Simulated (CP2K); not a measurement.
# B3LYP/6-31G(d) (spherical functions) run of CuOH (SMILES [Cu]O)

What is the vertical ionisation energy of CuOH at B3LYP/6-31G* (spherical functions)? 

The calculation is run with CP2K 2026.2.

10 further runs of the same task are left out: 6 that didn't finish, 4 set aside as unsound or not needed.

### 1 The structure to begin with

CuOH has 3 atoms, charge 0, and is taken as a singlet. As SMILES, `[Cu]O`. The coordinates come from a PBE0-D4/def2-TZVP relaxation.

Bond lengths: Cu1–O2 1.785 Å, O2–H3 0.962 Å. Angles: Cu1–O2–H3 109.0°.

### 2 A single-point energy at B3LYP/6-31G(d) (spherical functions)

File gas.inp:

```
&FORCE_EVAL
  METHOD QUICKSTEP
  &DFT
    BASIS_SET_FILE_NAME ./6_31gs.basis
    POTENTIAL_FILE_NAME POTENTIAL
    CHARGE 0
    MULTIPLICITY 1
    &QS
      METHOD GAPW
      EPS_DEFAULT 1.0E-10
    &END
    &MGRID
      CUTOFF 280
      REL_CUTOFF 50
      NGRIDS 4
    &END
    &POISSON
      PERIODIC NONE
      POISSON_SOLVER MULTIPOLE
    &END
    ! self-consistent field
    &SCF
      SCF_GUESS ATOMIC
      EPS_SCF 1.0E-06
      MAX_SCF 30
      &OT ON
        MINIMIZER DIIS
        PRECONDITIONER FULL_ALL
      &END
      &OUTER_SCF
        EPS_SCF 1.0E-06
        MAX_SCF 5
      &END
    &END
    ! functional
    &XC
      &XC_FUNCTIONAL
        &HYB_GGA_XC_B3LYP
        &END
      &END
      ! exact exchange
      &HF
        FRACTION 0.2
        &SCREENING
          EPS_SCHWARZ 1.0E-10
          SCREEN_ON_INITIAL_P F
        &END
        &INTERACTION_POTENTIAL
          POTENTIAL_TYPE COULOMB
        &END
        &MEMORY
          MAX_MEMORY 1050
        &END
      &END
    &END
    ! extra output
    &PRINT
      &MOMENTS
        PERIODIC F
        REFERENCE COM
        MAX_MOMENT 1
      &END
      &MO_CUBES
        NLUMO 3
        NHOMO -1
        WRITE_CUBE F
      &END
      &LOWDIN ON
      &END
      &HIRSHFELD OFF
      &END
    &END
  &END
  ! atoms, cell and kinds
  &SUBSYS
    &CELL
      ABC [angstrom] 8.9 7.9 7.9
      PERIODIC NONE
    &END
    &COORD
      UNIT bohr
      Cu    -2.1784574     0.5390633    -1.1280720
      O      0.7802112     0.5816955     0.4913855
      H      1.3982462    -1.1207588     0.6366865
    &END
    &TOPOLOGY
      &CENTER_COORDINATES
      &END
    &END
    &KIND Cu
      BASIS_SET 6-31Gs
      POTENTIAL ALL
      LEBEDEV_GRID 194
      RADIAL_GRID 100
    &END
    &KIND O
      BASIS_SET 6-31Gs
      POTENTIAL ALL
      LEBEDEV_GRID 194
      RADIAL_GRID 100
    &END
    &KIND H
      BASIS_SET 6-31Gs
      POTENTIAL ALL
      LEBEDEV_GRID 194
      RADIAL_GRID 100
    &END
  &END
&END
&GLOBAL
  PROJECT gas
  RUN_TYPE ENERGY
  PRINT_LEVEL MEDIUM
&END
```

Command:

```bash
$ OMP_NUM_THREADS=1 cp2k.psmp -i gas.inp -o gas.out
```

Log (excerpt; [...] marks lines left out):

```text
CP2K| version string:                                       CP2K version 2026.2
[...]
 GLOBAL| Method name                                                        CP2K
[...]
 GLOBAL| Run type                                                         ENERGY
[...]
 DFT| Spin restricted Kohn-Sham (RKS) calculation                            RKS
 DFT| Multiplicity                                                             1
[...]
 DFT| Charge                                                                   0
[...]
 FUNCTIONAL| HYB_GGA_XC_B3LYP:
[...]
 QS| Method:                                                                GAPW
[...]
 QS| Density cutoff [a.u.]:                                                140.0
[...]
 QS| Relative density cutoff [a.u.]:                                        25.0
[...]
                             - Atoms:                                          3
[...]
                             - Spherical basis functions:                     50
[...]
 Number of electrons:                                                         38
[...]
     1 OT DIIS     0.15E+00    3.7     0.51520030     -1689.4776832524 -1.69E+03
[...]
    12 OT DIIS     0.15E+00    0.7     0.00000078     -1716.0326695457 -1.20E-09
  *** SCF run converged in    12 steps ***
[...]
  Overlap energy of the core charge distribution:               0.00000060802309
  Self energy of the core charge distribution:               -521.94648075623138
  Core Hamiltonian energy:                                  -1305.82792828459651
  Hartree energy:                                             153.53235115867528
  Exchange-correlation energy:                                -16.80903838545609
  Hartree-Fock Exchange energy:                               -14.84789069623163
[...]
                     Mulliken Population Analysis
 #  Atom  Element  Kind  Atomic population                           Net charge
       1     Cu       1         28.657612                              0.342388
       2     O        2          8.748658                             -0.748658
       3     H        3          0.593730                              0.406270
 # Total charge                             38.000000                 -0.000000
[...]
  Dipole moment [Debye]
    X= -0.2508128E+01 Y= -0.1076272E+01 Z= -0.1522257E+01  Total=      3.1251131
[...]
 HOMO - LUMO gap [eV] :    3.214858
 ENERGY| Total FORCE_EVAL ( QS ) energy [hartree]          -1716.032669545669023
[...]
```

It took 35 s on 1 thread of Arm Neoverse V2, shared host; peak memory 0.38 GiB.

### 3 The doublet cation

File mol.inp:

```
&GLOBAL
  PROJECT mol
  RUN_TYPE ENERGY
  PRINT_LEVEL MEDIUM
&END GLOBAL

&FORCE_EVAL
  METHOD QUICKSTEP
  &DFT
    BASIS_SET_FILE_NAME ./6_31gs.basis
    POTENTIAL_FILE_NAME POTENTIAL
    CHARGE 1
    MULTIPLICITY 2
    UKS T
    &QS
      METHOD GAPW
      EPS_DEFAULT 1.0E-10
    &END QS
    &MGRID
      CUTOFF 280
      REL_CUTOFF 50
      NGRIDS 4
    &END MGRID
    # no periodic images
    &POISSON
      PERIODIC NONE
      POISSON_SOLVER MULTIPOLE
    &END POISSON
    &SCF
      SCF_GUESS ATOMIC
      EPS_SCF 1.0E-05
      MAX_SCF 40
      &OT
        MINIMIZER CG
        PRECONDITIONER FULL_ALL
      &END OT
      &OUTER_SCF
        EPS_SCF 1.0E-05
        MAX_SCF 5
      &END OUTER_SCF
    &END SCF
    &XC
      &XC_FUNCTIONAL
        &HYB_GGA_XC_B3LYP
        &END HYB_GGA_XC_B3LYP
      &END XC_FUNCTIONAL
      &HF
        FRACTION 0.2
        &SCREENING
          EPS_SCHWARZ 1.0E-10
        &END SCREENING
        &MEMORY
          MAX_MEMORY 1050
        &END MEMORY
      &END HF
    &END XC
    &PRINT
      &MOMENTS
        PERIODIC F
        REFERENCE COM
        MAX_MOMENT 1
      &END MOMENTS
      &MO_CUBES
        NLUMO 2
        NHOMO -1
        WRITE_CUBE F
      &END MO_CUBES
      &LOWDIN ON
      &END LOWDIN
      &HIRSHFELD OFF
      &END HIRSHFELD
    &END PRINT
  &END DFT
  # structure
  &SUBSYS
    # box in angstrom
    &CELL
      ABC 8.9 7.9 7.9
      PERIODIC NONE
    &END CELL
    &COORD
      Cu     3.503645     4.377890     3.483065
      O      5.069305     4.400450     4.340045
      H      5.396355     3.499550     4.416935
    &END COORD
    &KIND Cu
      BASIS_SET 6-31Gs
      POTENTIAL ALL
      LEBEDEV_GRID 194
      RADIAL_GRID 100
    &END KIND
    &KIND O
      BASIS_SET 6-31Gs
      POTENTIAL ALL
      LEBEDEV_GRID 194
      RADIAL_GRID 100
    &END KIND
    &KIND H
      BASIS_SET 6-31Gs
      POTENTIAL ALL
      LEBEDEV_GRID 194
      RADIAL_GRID 100
    &END KIND
  &END SUBSYS
&END FORCE_EVAL
```

Command:

```bash
$ OMP_NUM_THREADS=1 cp2k.psmp -i mol.inp > mol.out 2>&1
```

Log (excerpt; [...] marks lines left out):

```text
CP2K| version string:                                       CP2K version 2026.2
[...]
 GLOBAL| Method name                                                        CP2K
[...]
 GLOBAL| Run type                                                         ENERGY
[...]
 DFT| Spin unrestricted (spin-polarized) Kohn-Sham calculation               UKS
 DFT| Multiplicity                                                             2
[...]
 DFT| Charge                                                                   1
[...]
 FUNCTIONAL| HYB_GGA_XC_B3LYP:
[...]
 QS| Method:                                                                GAPW
[...]
 QS| Density cutoff [a.u.]:                                                140.0
[...]
 QS| Relative density cutoff [a.u.]:                                        25.0
[...]
                             - Atoms:                                          3
[...]
                             - Spherical basis functions:                     50
[...]
 Number of electrons:                                                         19
[...]
     1 OT CG       0.15E+00    4.2     0.30835653     -1679.9216693856 -1.68E+03
[...]
    33 OT CG       0.40E+00    1.4     0.00000787     -1715.7272618088 -1.07E-07
  *** SCF run converged in    33 steps ***
[...]
  Overlap energy of the core charge distribution:               0.00000060802304
  Self energy of the core charge distribution:               -521.94648075623138
  Core Hamiltonian energy:                                  -1306.16197766063760
  Hartree energy:                                             153.87459843828555
  Exchange-correlation energy:                                -16.52050508137161
  Hartree-Fock Exchange energy:                               -14.79387294880936
[...]
                     Mulliken Population Analysis
 #  Atom  Element  Kind  Atomic population (alpha,beta) Net charge  Spin moment
       1     Cu       1        14.217938    13.707058     1.075004     0.510880
       2     O        2         4.532357     4.028694    -0.561052     0.503663
       3     H        3         0.249705     0.264248     0.486048    -0.014543
 # Total charge and spin       19.000000    18.000000     1.000000     1.000000
[...]
  Dipole moment [Debye]
    X= -0.2308683E+01 Y= -0.1562786E+01 Z= -0.1451310E+01  Total=      3.1430275
[...]
 HOMO - LUMO gap [eV] :    3.305347
 ENERGY| Total FORCE_EVAL ( QS ) energy [hartree]          -1715.727261808806588
[...]
```

Run time: 2.5 min. Hardware: 1 thread of Arm Neoverse V2, shared host; peak memory 0.45 GiB.

### 4 Summary of results

At B3LYP/6-31G* (spherical functions):

| quantity | value |
| --- | --- |
| singlet CuOH: total energy | -1716.03267 Eh |
| singlet CuOH: dipole moment | 3.13 D |
| singlet CuOH: HOMO energy | -5.77 eV |
| singlet CuOH: LUMO energy | -2.55 eV |
| singlet CuOH: HOMO–LUMO gap | 3.21 eV |
| doublet cation: total energy | -1715.72726 Eh |
| doublet cation: HOMO energy (highest over α and β) | -14.65 eV |
| doublet cation: LUMO energy (lowest over α and β) | -11.34 eV |
| doublet cation: ⟨S²⟩ | 0.756 |
| vertical ionisation energy (to the doublet cation) | 8.311 eV |

**Reading.** Removing an electron at fixed nuclei costs 8.31 eV (802 kJ/mol). The negative HOMO energy of the first species, 5.77 eV, lies 2.54 eV below that difference.
